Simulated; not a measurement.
# In4TeS: from a guess to a relaxed structure, part 2 of 4

Aim: relax a trial structure of In4TeS and see where it ends.

DFT PBE, scalar-relativistic, plane waves, PAW. The steps go on from the part before.

## (3) Rough relaxation on the coarse mesh

Contents of input.yaml:

```yaml
crystal:
  lattice:
    - [6.52647702, 0.0, 0.0]
    - [-3.26323851, 5.6520949, 0.0]
    - [0.0, 0.0, 4.91051044]
  atoms:
    - { symbol: In, position: [0.51833159, 0.48166841, 0.5] }
    - { symbol: In, position: [0.51833159, 0.03666319, 0.5] }
    - { symbol: In, position: [0.96333681, 0.48166841, 0.5] }
    - { symbol: In, position: [0.33333333, 0.66666667, 0.0] }
    - { symbol: Te, position: [0.0, 0.0, 0.5] }
    - { symbol: S, position: [0.33333333, 0.66666667, 0.5] }
basis:
  ecutwfc: 420
kpoints:
  mp_grid: { grid: [3, 3, 4] }
hamiltonian:
  xc: pbe
scf:
  occupations: { method: gaussian, width: 0.1 }
  lower_state_search: "off"
output:
  forces: true
  stress: true
  eigenvalues: true
relax:
  adjacent_minimum: "off"
  f_tol: 0.04
  max_steps: 70
  cell: { stress_tol: 0.4 }
```

Command:

```console
dft run input.yaml --threads 1 --pin off --max-ram 2560MiB --backend cpu --events-out ev --progress --plain --runs-dir out
```

Output:

```text
Warning: RAYON_NUM_THREADS=1 ignored (pool sized by the plan → 1); use --threads N
Engine: dft, aarch64-unknown-linux-gnu
Pseudopotentials: kind: paw
Pseudopotential: In, paw, valence charge 13, recommended cutoff 420 eV (normal), In.paw
Pseudopotential: Te, paw, valence charge 16, recommended cutoff 420 eV (normal), Te.paw
Pseudopotential: S, paw, valence charge 6, recommended cutoff 420 eV (normal), S.paw
Functional definition: PBE
  parameter kappa = 0.804
  parameter beta = 0.06672455060314922
  exchange = pbe_x(kappa = kappa, mu = beta*pi^2/3)
  correlation = pbe_c(beta = beta)
Crystal: 6 atoms, lattice volume = 181.140 Å³
Basis set: ecut = 420 eV, 3521 PW (Γ), exchange–correlation on 90×90×72 points (8 copies of the dense FFT grid, shifted against one another)
Bands: 45, of which v1, the nominal top of the filled ones, is band 37 counted from 1 (36 counted from 0)
Symmetry: 12 space group operations
Space group: P-6m2 (ITA 187), of the structure as read, at distance tolerance 5.7e-5 Å
k-points: 9 of 36 (time reversal used)
Non-local potential: In, projectors of the file, l = 0: 2, l = 1: 2, l = 2: 2, l = 3: 2
Non-local potential: Te, projectors of the file, l = 0: 2, l = 1: 2, l = 2: 2, l = 3: 2
Non-local potential: S, projectors of the file, l = 0: 2, l = 1: 2, l = 2: 2
PAW form: soft (Blöchl's): semilocal exchange-correlation on the pseudo side does not see the compensation charge
PAW one-centre angular grid: In, 590 points (default); XC on 64 Gauss nodes
PAW one-centre angular grid: Te, 590 points (default); XC on 64 Gauss nodes
PAW one-centre angular grid: S, 110 points (default); XC on 64 Gauss nodes
Initial density: superposition of atomic densities (neutral atoms: chi_scale 0, normalization atom), corrected by the library's trained network
Initial wavefunctions: pseudopotential atomic-orbital guess
Functional: x = pbe(κ = 0.804, μ = 0.2195149727645171), c = pbe(β = 0.06672455060314922)
SCF iter   1: F=—  HF=-30266.032728 eV  |F-HF|=—  |Δ(HF+E_count)|=         —  Δρ=7.22e-3  dr2=1.71e-1  ethr=1.77e-3  ⟨swp⟩=9.0  Hψ=1892  notcnv=0
preconditioner: auto → LDOS  [insulator: Δε(μ)=0.125 eV  Ē_g=14.272 eV  σ=0.100 eV  W_gap=0.60  n_scr=44 (ndim 8)  ℏωp=22.1 eV  f_vac=0.107  D(μ)=2.70/eV (n_scr^D=8)  ε∞_Penn≈3.4  β→1.0]
SCF iter   2: F=—  HF=-30266.000089 eV  |F-HF|=—  |Δ(HF+E_count)|=   3.26e-2  Δρ=3.58e-3  dr2=3.92e-2  ethr=2.31e-4  ⟨swp⟩=2.3  Hψ=828  notcnv=0  defer=12
SCF iter   3: F=—  HF=-30265.991281 eV  |F-HF|=—  |Δ(HF+E_count)|=   8.81e-3  Δρ=1.51e-3  dr2=4.53e-3  ethr=5.30e-5  ⟨swp⟩=2.0  Hψ=735  notcnv=0  defer=12
SCF iter   4: F=—  HF=-30265.989781 eV  |F-HF|=—  |Δ(HF+E_count)|=   1.50e-3  Δρ=3.62e-4  dr2=4.44e-4  ethr=6.12e-6  ⟨swp⟩=2.0  Hψ=669  notcnv=0  defer=12
SCF iter   5: F=—  HF=-30265.989716 eV  |F-HF|=—  |Δ(HF+E_count)|=   6.46e-5  Δρ=1.08e-4  dr2=4.07e-5  ethr=6.01e-7  ⟨swp⟩=2.0  Hψ=520  notcnv=0  defer=12
SCF iter   6: F=—  HF=-30265.989683 eV  |F-HF|=—  |Δ(HF+E_count)|=   3.36e-5  Δρ=3.94e-5  dr2=2.42e-6  ethr=5.50e-8  ⟨swp⟩=2.0  Hψ=678  notcnv=0  defer=12
SCF iter   7: F=—  HF=-30265.989682 eV  |F-HF|=—  |Δ(HF+E_count)|=   5.67e-7  Δρ=6.46e-6  dr2=1.17e-7  ethr=3.27e-9  ⟨swp⟩=2.0  Hψ=673  notcnv=0  defer=12
SCF iter   8: F=-30265.989682 eV  HF=-30265.989682 eV  |F-HF|=1.08e-9  |Δ(HF+E_count)|=   9.49e-8  Δρ=1.67e-6  dr2=5.68e-9  ethr=1.35e-10  ⟨swp⟩=10.9  Hψ=1830  notcnv=0
SCF 1 converged in 8 iterations: F = -30265.989682 eV  dr2 = 5.68e-9
relax step   1: F+E_penalty+E_count = -30265.98968231 eV  Δ(F+E_penalty+E_count) = +0.000e0 eV  max|allowed force component| = 7.553e0 eV/Å  Δτ_max = 0.0000 Å  P = +19.302 GPa  Ω = 181.140 Å³  (8 SCF iters, dr2 threshold 1.00e-7 eV, accepted)
Crystal: 6 atoms, lattice volume = 196.148 Å³
Basis set: ecut = 420 eV, 3809 PW (Γ), exchange–correlation on 90×90×72 points (8 copies of the dense FFT grid, shifted against one another)
Initial density: handed on by an earlier stage of this run
Initial wavefunctions: those handed on with the density
iter 1 solved again at ethr=7.34e-4 eV; its pass at ethr=3.10e-3 eV (dr2=5.43e-1 eV) is discarded
SCF iter   1: F=—  HF=-30269.425235 eV  |F-HF|=—  |Δ(HF+E_count)|=         —  Δρ=1.32e-2  dr2=5.46e-1  ethr=7.34e-4  ⟨swp⟩=1.0  Hψ=2373  notcnv=0
preconditioner: auto → LDOS  [insulator: Δε(μ)=0.171 eV  Ē_g=13.943 eV  σ=0.100 eV  W_gap=0.77  n_scr=44 (ndim 8)  ℏωp=21.2 eV  f_vac=0.113  D(μ)=3.96/eV (n_scr^D=26)  ε∞_Penn≈3.3  β→1.0]
SCF iter   2: F=—  HF=-30269.351789 eV  |F-HF|=—  |Δ(HF+E_count)|=   7.34e-2  Δρ=8.76e-3  dr2=1.63e-1  ethr=7.34e-4  ⟨swp⟩=3.1  Hψ=833  notcnv=0
SCF iter   3: F=—  HF=-30269.303954 eV  |F-HF|=—  |Δ(HF+E_count)|=   4.78e-2  Δρ=3.05e-3  dr2=4.99e-2  ethr=2.20e-4  ⟨swp⟩=2.8  Hψ=839  notcnv=0  defer=13
SCF iter   4: F=—  HF=-30269.295371 eV  |F-HF|=—  |Δ(HF+E_count)|=   8.58e-3  Δρ=1.50e-3  dr2=1.07e-2  ethr=6.75e-5  ⟨swp⟩=2.2  Hψ=669  notcnv=0  defer=13
SCF iter   5: F=—  HF=-30269.292898 eV  |F-HF|=—  |Δ(HF+E_count)|=   2.47e-3  Δρ=5.98e-4  dr2=1.44e-3  ethr=1.45e-5  ⟨swp⟩=2.0  Hψ=664  notcnv=0  defer=13
SCF iter   6: F=—  HF=-30269.292529 eV  |F-HF|=—  |Δ(HF+E_count)|=   3.69e-4  Δρ=1.68e-4  dr2=1.08e-4  ethr=1.94e-6  ⟨swp⟩=2.7  Hψ=656  notcnv=0  defer=13
SCF iter   7: F=—  HF=-30269.292546 eV  |F-HF|=—  |Δ(HF+E_count)|=   1.72e-5  Δρ=3.49e-5  dr2=5.16e-6  ethr=1.46e-7  ⟨swp⟩=2.0  Hψ=501  notcnv=0  defer=12
SCF iter   8: F=-30269.292546 eV  HF=-30269.292547 eV  |F-HF|=2.94e-8  |Δ(HF+E_count)|=   3.39e-7  Δρ=7.79e-6  dr2=1.61e-7  ethr=8.11e-10  ⟨swp⟩=9.2  Hψ=1992  notcnv=0
SCF 2 converged in 8 iterations: F = -30269.292546 eV  dr2 = 1.61e-7
relax step   2: F+E_penalty+E_count = -30269.29254649 eV  Δ(F+E_penalty+E_count) = -3.303e0 eV  max|allowed force component| = 3.726e-1 eV/Å  Δτ_max = 0.1962 Å  P = +10.168 GPa  Ω = 196.148 Å³  energy of the carried Pulay correction = -4.608e-3 eV  (8 SCF iters, dr2 threshold 6.00e-7 eV, accepted)
Crystal: 6 atoms, lattice volume = 222.056 Å³
Basis set: ecut = 420 eV, 4367 PW (Γ), exchange–correlation on 90×90×72 points (8 copies of the dense FFT grid, shifted against one another)
iter 1 solved again at ethr=1.81e-4 eV; its pass at ethr=3.10e-3 eV (dr2=1.34e-1 eV) is discarded
SCF iter   1: F=—  HF=-30270.486537 eV  |F-HF|=—  |Δ(HF+E_count)|=         —  Δρ=4.93e-3  dr2=1.34e-1  ethr=1.81e-4  ⟨swp⟩=1.0  Hψ=2352  notcnv=0
preconditioner: auto → LDOS  [metal: Δε(μ)=0.013 eV  Ē_g=13.442 eV  σ=0.100 eV  W_gap=0.07  n_scr=44 (ndim 8)  ℏωp=19.9 eV  f_vac=0.141  D(μ)=8.81/eV (n_scr^D=70)  β→1.0]
SCF iter   2: F=—  HF=-30270.472554 eV  |F-HF|=—  |Δ(HF+E_count)|=   1.40e-2  Δρ=3.55e-3  dr2=4.95e-2  ethr=1.81e-4  ⟨swp⟩=2.0  Hψ=763  notcnv=0
SCF iter   3: F=—  HF=-30270.463894 eV  |F-HF|=—  |Δ(HF+E_count)|=   8.66e-3  Δρ=1.64e-3  dr2=2.22e-2  ethr=6.69e-5  ⟨swp⟩=2.0  Hψ=744  notcnv=0
SCF iter   4: F=—  HF=-30270.460315 eV  |F-HF|=—  |Δ(HF+E_count)|=   3.58e-3  Δρ=8.18e-4  dr2=7.62e-3  ethr=3.01e-5  ⟨swp⟩=1.0  Hψ=405  notcnv=0
SCF iter   5: F=—  HF=-30270.458916 eV  |F-HF|=—  |Δ(HF+E_count)|=   1.40e-3  Δρ=2.48e-4  dr2=5.01e-4  ethr=1.03e-5  ⟨swp⟩=2.0  Hψ=441  notcnv=0
SCF iter   6: F=—  HF=-30270.458927 eV  |F-HF|=—  |Δ(HF+E_count)|=   1.10e-5  Δρ=7.68e-5  dr2=4.51e-5  ethr=6.77e-7  ⟨swp⟩=2.4  Hψ=612  notcnv=0
SCF iter   7: F=—  HF=-30270.458924 eV  |F-HF|=—  |Δ(HF+E_count)|=   3.69e-6  Δρ=3.36e-5  dr2=4.09e-6  ethr=6.10e-8  ⟨swp⟩=2.0  Hψ=648  notcnv=0
SCF iter   8: F=—  HF=-30270.458923 eV  |F-HF|=—  |Δ(HF+E_count)|=   4.10e-7  Δρ=1.55e-5  dr2=1.08e-6  ethr=5.53e-9  ⟨swp⟩=2.0  Hψ=670  notcnv=0
SCF iter   9: F=-30270.458923 eV  HF=-30270.458923 eV  |F-HF|=1.13e-7  |Δ(HF+E_count)|=   8.29e-8  Δρ=5.64e-6  dr2=1.51e-7  ethr=8.11e-10  ⟨swp⟩=7.4  Hψ=1518  notcnv=0
SCF 3 converged in 9 iterations: F = -30270.458923 eV  dr2 = 1.51e-7
relax step   3: F+E_penalty+E_count = -30270.45892308 eV  Δ(F+E_penalty+E_count) = -1.166e0 eV  max|allowed force component| = 3.799e-1 eV/Å  Δτ_max = 0.0309 Å  P = +4.604 GPa  Ω = 222.056 Å³  energy of the carried Pulay correction = -1.176e-2 eV  (9 SCF iters, dr2 threshold 6.00e-7 eV, accepted)
[... from here on, the SCF cycles and remarks between the steps are left out ...]
relax step   4: F+E_penalty+E_count = -30270.99144865 eV  Δ(F+E_penalty+E_count) = -5.325e-1 eV  max|allowed force component| = 4.268e-2 eV/Å  Δτ_max = 0.0006 Å  P = +1.857 GPa  Ω = 247.932 Å³  energy of the carried Pulay correction = -1.805e-2 eV  (8 SCF iters, dr2 threshold 6.00e-7 eV, accepted)
relax step   5: F+E_penalty+E_count = -30271.11133687 eV  Δ(F+E_penalty+E_count) = -1.199e-1 eV  max|allowed force component| = 2.997e-1 eV/Å  Δτ_max = 0.0322 Å  P = -0.313 GPa  Ω = 272.202 Å³  energy of the carried Pulay correction = -2.332e-2 eV  (8 SCF iters, dr2 threshold 6.00e-7 eV, accepted)
relax step   6: F+E_penalty+E_count = -30271.13000536 eV  Δ(F+E_penalty+E_count) = -1.867e-2 eV  max|allowed force component| = 1.699e-1 eV/Å  Δτ_max = 0.0149 Å  P = +0.082 GPa  Ω = 267.424 Å³  energy of the carried Pulay correction = -2.233e-2 eV  (6 SCF iters, dr2 threshold 6.00e-7 eV, accepted)
relax step   7: F+E_penalty+E_count = -30271.13336365 eV  Δ(F+E_penalty+E_count) = -3.358e-3 eV  max|allowed force component| = 5.773e-2 eV/Å  Δτ_max = 0.0093 Å  P = +0.091 GPa  Ω = 267.158 Å³  energy of the carried Pulay correction = -2.227e-2 eV  (6 SCF iters, dr2 threshold 6.00e-7 eV, accepted)
relax step   8: F+E_penalty+E_count = -30271.13404748 eV  Δ(F+E_penalty+E_count) = -6.838e-4 eV  max|allowed force component| = 2.889e-3 eV/Å  Δτ_max = 0.0046 Å  P = -0.004 GPa  Ω = 267.960 Å³  energy of the carried Pulay correction = -2.244e-2 eV  (5 SCF iters, dr2 threshold 2.08e-7 eV, accepted)
relax step   9: F+E_penalty+E_count = -30271.22578223 eV  Δ(F+E_penalty+E_count) = -9.173e-2 eV  max|allowed force component| = 7.958e-3 eV/Å  Δτ_max = 0.0000 Å  P = +0.718 GPa  Ω = 267.960 Å³  stress off target by 9.04e-1 GPa  SCF on the basis re-selected at this cell (its energy is not comparable with the rows above)  (7 SCF iters)
relax step  10: F+E_penalty+E_count = -30271.25506587 eV  Δ(F+E_penalty+E_count) = -2.928e-2 eV  max|allowed force component| = 2.262e-2 eV/Å  Δτ_max = 0.0026 Å  P = +0.277 GPa  Ω = 276.811 Å³  energy of the carried Pulay correction = -1.178e-3 eV  (6 SCF iters, dr2 threshold 6.00e-7 eV, accepted)
Basis set: ecut = 420 eV, 5389 PW (Γ), exchange–correlation on 108×108×80 points (8 copies of the dense FFT grid, shifted against one another)
iter 1 solved again at ethr=1.30e-7 eV; its pass at ethr=3.10e-3 eV (dr2=9.65e-5 eV) is discarded
SCF iter   1: F=—  HF=-30271.254338 eV  |F-HF|=—  |Δ(HF+E_count)|=         —  Δρ=1.02e-4  dr2=2.92e-6  ethr=1.30e-7  ⟨swp⟩=3.6  Hψ=2718  notcnv=0
preconditioner: auto → LDOS  [metal: Δε(μ)=0.039 eV  Ē_g=12.823 eV  σ=0.100 eV  W_gap=0.21  n_scr=44 (ndim 8)  ℏωp=17.9 eV  f_vac=0.199  D(μ)=6.64/eV (n_scr^D=44)  β→1.0]
SCF iter   2: F=—  HF=-30271.256261 eV  |F-HF|=—  |Δ(HF+E_count)|=   1.92e-3  Δρ=1.93e-5  dr2=1.49e-6  ethr=3.95e-9  ⟨swp⟩=2.7  Hψ=756  notcnv=0
SCF iter   3: F=—  HF=-30271.256259 eV  |F-HF|=—  |Δ(HF+E_count)|=   2.34e-6  Δρ=7.22e-6  dr2=3.39e-7  ethr=2.02e-9  ⟨swp⟩=2.0  Hψ=692  notcnv=0
SCF iter   4: F=—  HF=-30271.256261 eV  |F-HF|=—  |Δ(HF+E_count)|=   1.88e-6  Δρ=3.14e-6  dr2=7.97e-8  ethr=4.58e-10  ⟨swp⟩=2.0  Hψ=647  notcnv=0
SCF iter   5: F=—  HF=-30271.256261 eV  |F-HF|=—  |Δ(HF+E_count)|=   4.06e-7  Δρ=2.37e-6  dr2=1.69e-8  ethr=1.08e-10  ⟨swp⟩=2.0  Hψ=649  notcnv=0
SCF iter   6: F=-30271.256261 eV  HF=-30271.256261 eV  |F-HF|=1.89e-10  |Δ(HF+E_count)|=   3.13e-8  Δρ=3.08e-7  dr2=5.18e-10  ethr=5.19e-12  ⟨swp⟩=4.2  Hψ=1777  notcnv=0
SCF 11 converged in 6 iterations: F = -30271.256261 eV  dr2 = 5.18e-10
relax step  11: F+E_penalty+E_count = -30271.25626132 eV  Δ(F+E_penalty+E_count) = -1.195e-3 eV  max|allowed force component| = 2.263e-2 eV/Å  Δτ_max = 0.0000 Å  P = +0.276 GPa  Ω = 276.811 Å³  stress off target by 3.83e-1 GPa  SCF on the basis re-selected at this cell (its energy is not comparable with the rows above)  (6 SCF iters)
basis re-selected at this cell: Δ(F+E_penalty+E_count) = -1.195e-3 eV, ΔP = -0.001 GPa vs the last step (what re-selecting the basis moved, of the pressure what is left beyond the Pulay correction that the steps carried, after the strain that the cell walked since its last selection, with what the two solves' SCF thresholds leave and, on support functions, any second-order correction that the steps lacked; it is no measure of the basis error at this ecutwfc). The dense FFT grid was sized anew with the basis: this SCF ran on 54×54×40 points, the steps before it on 54×54×36, so part of this shift can come from that change (see relax.cell in the input reference). This SCF's stress stands 3.83e-1 GPa from its target on what of the cell is left free (relax.cell.stress_tol is 4.00e-1 GPa) and its largest allowed force component is 2.26e-2 eV/Å (relax.f_tol is 4.00e-2 eV/Å): within both
SCF converged after 6 iterations
Free energy (F): -30271.256261 eV
Harris-Foulkes:  -30271.256261 eV  (|F-HF|=1.89e-10)
Internal energy: -30271.223058 eV  (E = F + TS)
E sigma→0 (E₀):  -30271.239660 eV
Entropy (-TS):   -0.033203 eV (-5.534 meV/atom)
Fermi energy:    3.395681 eV
--- Per-component energies (eV) ---
  E_band       = -782.496448
  E_kinetic    = 1242.623007
  E_local      = -8527.386862  (includes V_loc(G=0)·N_el)
  E_nonlocal   = 1182.614342
  E_hartree    = 3737.393875
  E_xc         = -1081.236401
  E_vxc        = -584.693302  (∫ρ·V_xc dr)
  E_paw        = -21864.865688  (= ΣΔE_a)
  E_vpaw       = -1570.441008  (= ΣTr[D̂ρ^β])
  E_aug_tail   = -0.000081  (compensation charges beyond the density's cutoff)
  E_ewald      = -4960.365250
  E_smearing   = -0.033203  (= −TS)
  E_closure    = -0.000000  (closes the sum)
  Σ components = -30271.256261   (vs F -30271.256261, Δ=0.00e0)
--- Forces (eV/Å), atoms counted from 1 ---
  atom   1  In    -0.01959668     0.01131415    -0.00000000
  atom   2  In     0.00000000    -0.02262830     0.00000000
  atom   3  In     0.01959668     0.01131415     0.00000000
  atom   4  In     0.00000000    -0.00000000     0.00000000
  atom   5  Te    -0.00000000    -0.00000000     0.00000000
  atom   6  S     -0.00000000     0.00000000    -0.00000000
  max |Σ_I F_I| component: 8.40e-17 eV/Å
--- Stress (GPa, compression-positive) ---
        0.382782       0.000000       0.000000
        0.000000       0.382782      -0.000000
        0.000000      -0.000000       0.062165
  P = ⅓ Tr σ = 0.2759 GPa (2.759 kbar)
--- Band table (eV; the first three rows and the last of 9) ---
  k-point 0: bands = ["-32.0674", "-32.0619", "-32.0619", "-32.0465", "-32.0465", "-11.8976", "-11.5788", "-11.5788", "-11.5213", "-11.5213", "-11.2228", "-11.0246", "-11.0246", "-10.9978", "-10.9263", "-10.9196", "-10.9196", "-10.8465", "-10.8414", "-10.8414", "-10.8412", "-10.8412", "-10.8038", "-10.8038", "-10.6763", "-9.3840", "-5.8345", "-2.1980", "-1.8064", "-1.8064", "-1.1870", "-0.4501", "1.2031", "1.2031", "3.2100", "3.2100", "3.2714", "5.0513", "5.1016", "5.5257", "5.5257", "6.1010", "6.1010", "7.4892", "7.4892"]
  k-point 1: bands = ["-32.0674", "-32.0619", "-32.0619", "-32.0465", "-32.0465", "-11.7779", "-11.5789", "-11.5789", "-11.5226", "-11.5226", "-11.2771", "-11.0242", "-11.0242", "-10.9972", "-10.9259", "-10.9211", "-10.9211", "-10.8467", "-10.8427", "-10.8427", "-10.8396", "-10.8396", "-10.8032", "-10.8032", "-10.6763", "-9.4697", "-5.8201", "-2.4982", "-2.0525", "-1.7087", "-1.7087", "1.2702", "1.2702", "1.5975", "2.9195", "3.2538", "3.2538", "4.1809", "4.1809", "4.4686", "5.0799", "6.8118", "6.8118", "7.5240", "7.5240"]
  k-point 2: bands = ["-32.0674", "-32.0619", "-32.0619", "-32.0465", "-32.0465", "-11.5881", "-11.5789", "-11.5789", "-11.5240", "-11.5240", "-11.3974", "-11.0238", "-11.0238", "-10.9966", "-10.9254", "-10.9227", "-10.9227", "-10.8469", "-10.8435", "-10.8435", "-10.8384", "-10.8384", "-10.8027", "-10.8027", "-10.6763", "-9.5608", "-5.8054", "-2.9768", "-2.0373", "-1.6021", "-1.6021", "1.3417", "1.3417", "2.5485", "3.3311", "3.3311", "3.4829", "3.4829", "3.6300", "4.2391", "4.9401", "6.6461", "6.6461", "6.7064", "7.3747"]
  k-point 8: bands = ["-32.0674", "-32.0619", "-32.0619", "-32.0465", "-32.0465", "-11.5876", "-11.5790", "-11.5789", "-11.5245", "-11.5238", "-11.2061", "-11.1177", "-11.0095", "-10.9898", "-10.9535", "-10.9227", "-10.9199", "-10.9142", "-10.8503", "-10.8479", "-10.8463", "-10.8436", "-10.8401", "-10.8128", "-10.6888", "-9.5004", "-5.8098", "-2.9544", "-2.7479", "-1.6456", "-0.0747", "0.2879", "2.5327", "2.5674", "2.6449", "3.0406", "3.4251", "3.5820", "3.7939", "4.9068", "5.2810", "5.7300", "5.9201", "6.1809", "6.6328"]
--- Relaxed structure (9 steps of the walk, 9 accepted, 2 SCFs on fresh bases) ---
  F+E_penalty+E_count = -30271.25626132 eV   max|allowed force component| = 2.263e-2 eV/Å   (the final SCF, on the basis selected at the relaxed cell)
  cell:  # Å, volume = 276.8107 Å³
    - [7.692310591436456, 6.471676358344698e-17, -3.365454638684625e-17]
    - [-3.846155295718228, 6.661736385984071, 1.6827273193423122e-17]
    - [-2.5321624642052547e-17, -1.490383464951146e-33, 5.401800715949355]
  atoms:
    - { symbol: In, position: [0.5324735070214129, 0.46752649297858695, 0.5] }
    - { symbol: In, position: [0.5324735070214129, 0.06494701404282605, 0.5] }
    - { symbol: In, position: [0.9350529859571738, 0.46752649297858695, 0.5] }
    - { symbol: In, position: [0.3333333333333333, 0.6666666666666666, 6.697132536533535e-34] }
    - { symbol: Te, position: [-1.6929679858976942e-17, -4.5843677428434754e-18, 0.5] }
    - { symbol: S, position: [0.3333333333333333, 0.6666666666666666, 0.5] }
```

It took 91 s on 1 thread of Arm Neoverse V2, shared host; peak memory 0.49 GiB.

Step by step:

```csv
step,energy from step 1 (eV/cell),largest force component (eV/Å),pressure (GPa),volume (Å³)
1,0.0000,7.5535,19.30,181.14
2,-3.3029,0.3726,10.17,196.15
3,-4.4692,0.3799,4.60,222.06
4,-5.0018,0.0427,1.86,247.93
5,-5.1217,0.2998,-0.31,272.20
6,-5.1403,0.1699,0.08,267.42
7,-5.1437,0.0577,0.09,267.16
8,-5.1444,0.0029,0.00,267.96
9,-5.2361,0.0080,0.72,267.96
10,-5.2654,0.0226,0.28,276.81
11,-5.2666,0.0226,0.28,276.81
```

Step 1 is the start. Steps 9, 11 each repeat the geometry before them on a plane-wave basis chosen anew, so the energy can jump there without any move.

|  | before | after | change |
| --- | --- | --- | --- |
| a (Å) | 6.526 | 7.692 | +17.9 % |
| b (Å) | 6.526 | 7.692 | +17.9 % |
| c (Å) | 4.911 | 5.402 | +10.0 % |
| volume (Å³/atom) | 30.19 | 46.14 | +52.8 % |
| shortest distance (Å) | 2.091 | 2.653 | +26.9 % |
| space group (0.01 Å) | P-6m2 | P-6m2 | same |

The run keeps the 12 symmetry operations of the start, so it could not have lowered the symmetry.

[end of part 2 of 4]
